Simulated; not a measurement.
# CHClFNSi (SMILES FC1=N[SiH]1Cl) at B2PLYP/6-31G(d) (spherical functions)

Aim: the vertical ionisation energy of CHClFNSi at B2PLYP/6-31G* (spherical functions), from 2 runs. 

The results are computed with an electronic-structure code.

153 further runs of the same task are left out: 153 set aside as unsound or not needed. Runs told in other sessions of the task aren't counted.

### Step 1. The molecule

The species is CHClFNSi (6 atoms), meant as a singlet with charge 0. SMILES: `FC1=N[SiH]1Cl`. The coordinates come from a PBE0-D4/def2-TZVP relaxation.

Bond lengths: F1–C2 1.310 Å, C2–N3 1.270 Å, C2–Si4 1.756 Å, N3–Si4 1.774 Å, Si4–Cl5 2.023 Å, Si4–H6 1.469 Å. Angles: F1–C2–N3 128.1°, F1–C2–Si4 162.2°, N3–C2–Si4 69.7°, C2–N3–Si4 68.1°, C2–Si4–N3 42.2°, C2–Si4–Cl5 123.2°, N3–Si4–Cl5 119.8°, C2–Si4–H6 125.2°, N3–Si4–H6 120.9°, Cl5–Si4–H6 109.4°.

### Step 2. A single-point energy at B2PLYP/6-31G(d) (spherical functions)

job.yaml

```yaml
crystal:
  periodic: [false, false, false]
  atoms:
    - symbol: F
      position_ang: [0.158300, -2.281300, -0.638700]
    - symbol: C
      position_ang: [0.216600, -1.043700, -0.212100]
    - symbol: "N"
      position_ang: [1.240300, -0.391700, 0.161000]
    - symbol: Si
      position_ang: [-0.233900, 0.593200, 0.234800]
    - symbol: Cl
      position_ang: [-0.525700, 2.070200, -1.116500]
    - symbol: H
      position_ang: [-0.813600, 0.989400, 1.525400]
basis:
  gaussian: {orbitals: 6-31G_st_-spherical.json}
hamiltonian: {xc: {name: B2PLYP}}
accuracy: high
output: {orbitals: {seedname: orbitals}}
correlation: {frozen_orbitals: {C: 1, Cl: 5, F: 1, H: 0, "N": 1, Si: 5}}
```

The basis set 6-31G* is read from a file made from the Basis Set Exchange's data (not shown).

On the command line:

```sh
$ dft run job.yaml --threads 1 --pin off --max-ram 3480MiB --events-out events.jsonl --progress --plain --runs-dir runs
```

The log of the run:

```text
Warning: RAYON_NUM_THREADS=1 ignored (pool sized by the plan → 1); use --threads N
Functional definition: B2PLYP
  name "B2PLYP"
  parameter a = 0.53
  parameter c = 0.27
  exchange = (1 - a)*b88_x + a*exact_x
  correlation = (1 - c)*lyp_c + c*(mp2_os + mp2_ss)
1730 factors; integrals over basis functions are off by at most 8.7e-9 eV
mean field evaluation 1: about -25636.4659 eV, gradient 4.2e1 eV
mean field evaluation 2: about -25636.8966 eV, gradient 4.2e1 eV
mean field evaluation 4: about -25640.5965 eV, gradient 5.3e0 eV
mean field evaluation 8: about -25640.6737 eV, gradient 4.3e-1 eV
mean field evaluation 16: about -25640.6743 eV, gradient 2.5e-4 eV
mean field -25640.67432452 eV, -942.2774015529 hartree, gradient 5.9e-8 eV, S^2 0.000000; 0 other end points of the search recorded, 0 dependent functions left out
13 core orbitals not correlated: weight in the atoms' cores, before any rotation towards them, 1.000 or more for the frozen orbitals, at most 0.000 for the correlated occupied ones
reference -25640.67434697 eV, -942.2774023780 hartree; 14, 14 occupied and 53, 53 virtual orbitals, 1730 factors
second order -22.03146562 eV of doubles, -0.00000000 eV of singles
Total energy: -25646.62284269 eV, -942.4960055636 hartree
```

Run time: 11 s. Hardware: 1 thread of Arm Neoverse V1, shared host; peak memory 0.26 GiB.

### Step 3. The doublet cation at the same level

molecule.yaml

```yaml
basis:
  gaussian:
    orbitals: 6-31G_st_-spherical.json
crystal:
  periodic: [false, false, false]
  atoms:
    - symbol: F
      position_ang: [0.158300, -2.281300, -0.638700]
    - symbol: C
      position_ang: [0.216600, -1.043700, -0.212100]
    - symbol: "N"
      position_ang: [1.240300, -0.391700, 0.161000]
    - symbol: Si
      position_ang: [-0.233900, 0.593200, 0.234800]
    - symbol: Cl
      position_ang: [-0.525700, 2.070200, -1.116500]
    - symbol: H
      position_ang: [-0.813600, 0.989400, 1.525400]
output: {orbitals: {seedname: orbitals}}
total_charge: 1
accuracy: high
magnetization:
  spin_polarized: true
  initial_magnetization: 1
hamiltonian:
  xc: {name: B2PLYP}
correlation:
  frozen_orbitals: {C: 1, Cl: 5, F: 1, H: 0, "N": 1, Si: 5}
```

The basis set 6-31G* is read from a file made from the Basis Set Exchange's data (not shown).

On the command line:

```sh
$ dft run molecule.yaml --threads 1 --pin off --max-ram 3480MiB --events-out events.jsonl --progress --plain --runs-dir runs
```

The log of the run:

```text
Warning: RAYON_NUM_THREADS=1 ignored (pool sized by the plan → 1); use --threads N
Functional definition: B2PLYP
  name "B2PLYP"
  parameter a = 0.53
  parameter c = 0.27
  exchange = (1 - a)*b88_x + a*exact_x
  correlation = (1 - c)*lyp_c + c*(mp2_os + mp2_ss)
1729 factors; integrals over basis functions are off by at most 8.7e-9 eV
mean field evaluation 1: about -25624.7634 eV, gradient 3.6e1 eV
mean field evaluation 2: about -25624.8781 eV, gradient 3.6e1 eV
mean field evaluation 4: about -25630.5438 eV, gradient 7.5e0 eV
mean field evaluation 8: about -25630.9885 eV, gradient 8.6e-1 eV
mean field evaluation 16: about -25631.0185 eV, gradient 2.0e-2 eV
mean field evaluation 32: about -25631.0185 eV, gradient 1.3e-5 eV
mean field -25631.01848544 eV, -941.9225560117 hartree, gradient 3.5e-8 eV, S^2 0.761684; 0 other end points of the search recorded, 0 dependent functions left out
13 core orbitals not correlated: weight in the atoms' cores, before any rotation towards them, 1.000 or more for the frozen orbitals, at most 0.000 for the correlated occupied ones
reference -25631.01850716 eV, -941.9225568099 hartree; 14, 13 occupied and 53, 54 virtual orbitals, 1729 factors
second order -21.63481045 eV of doubles, -0.00000000 eV of singles
Total energy: -25636.85990598 eV, -942.1372242571 hartree
```

It took 20 s on 1 thread of Arm Neoverse V1, shared host; peak memory 0.38 GiB.

### Step 4. Summary of results

At B2PLYP/6-31G* (spherical functions), 13 core orbitals frozen:

```
                                                                quantity          value
                                          singlet CHClFNSi: total energy  -942.49601 Eh
                     singlet CHClFNSi: HOMO energy (SCF part's orbitals)       -8.79 eV
                     singlet CHClFNSi: LUMO energy (SCF part's orbitals)        0.61 eV
                   singlet CHClFNSi: HOMO–LUMO gap (SCF part's orbitals)        9.40 eV
                                            doublet cation: total energy  -942.13722 Eh
doublet cation: HOMO energy (SCF part's orbitals) (highest over α and β)      -16.45 eV
 doublet cation: LUMO energy (SCF part's orbitals) (lowest over α and β)      -10.52 eV
                                                    doublet cation: ⟨S²⟩          0.762
                      vertical ionisation energy (to the doublet cation)       9.763 eV
```

**Reading.** Removing an electron at fixed nuclei costs 9.76 eV (942 kJ/mol). The negative HOMO energy of the first species, 8.79 eV, lies 0.97 eV below that difference.
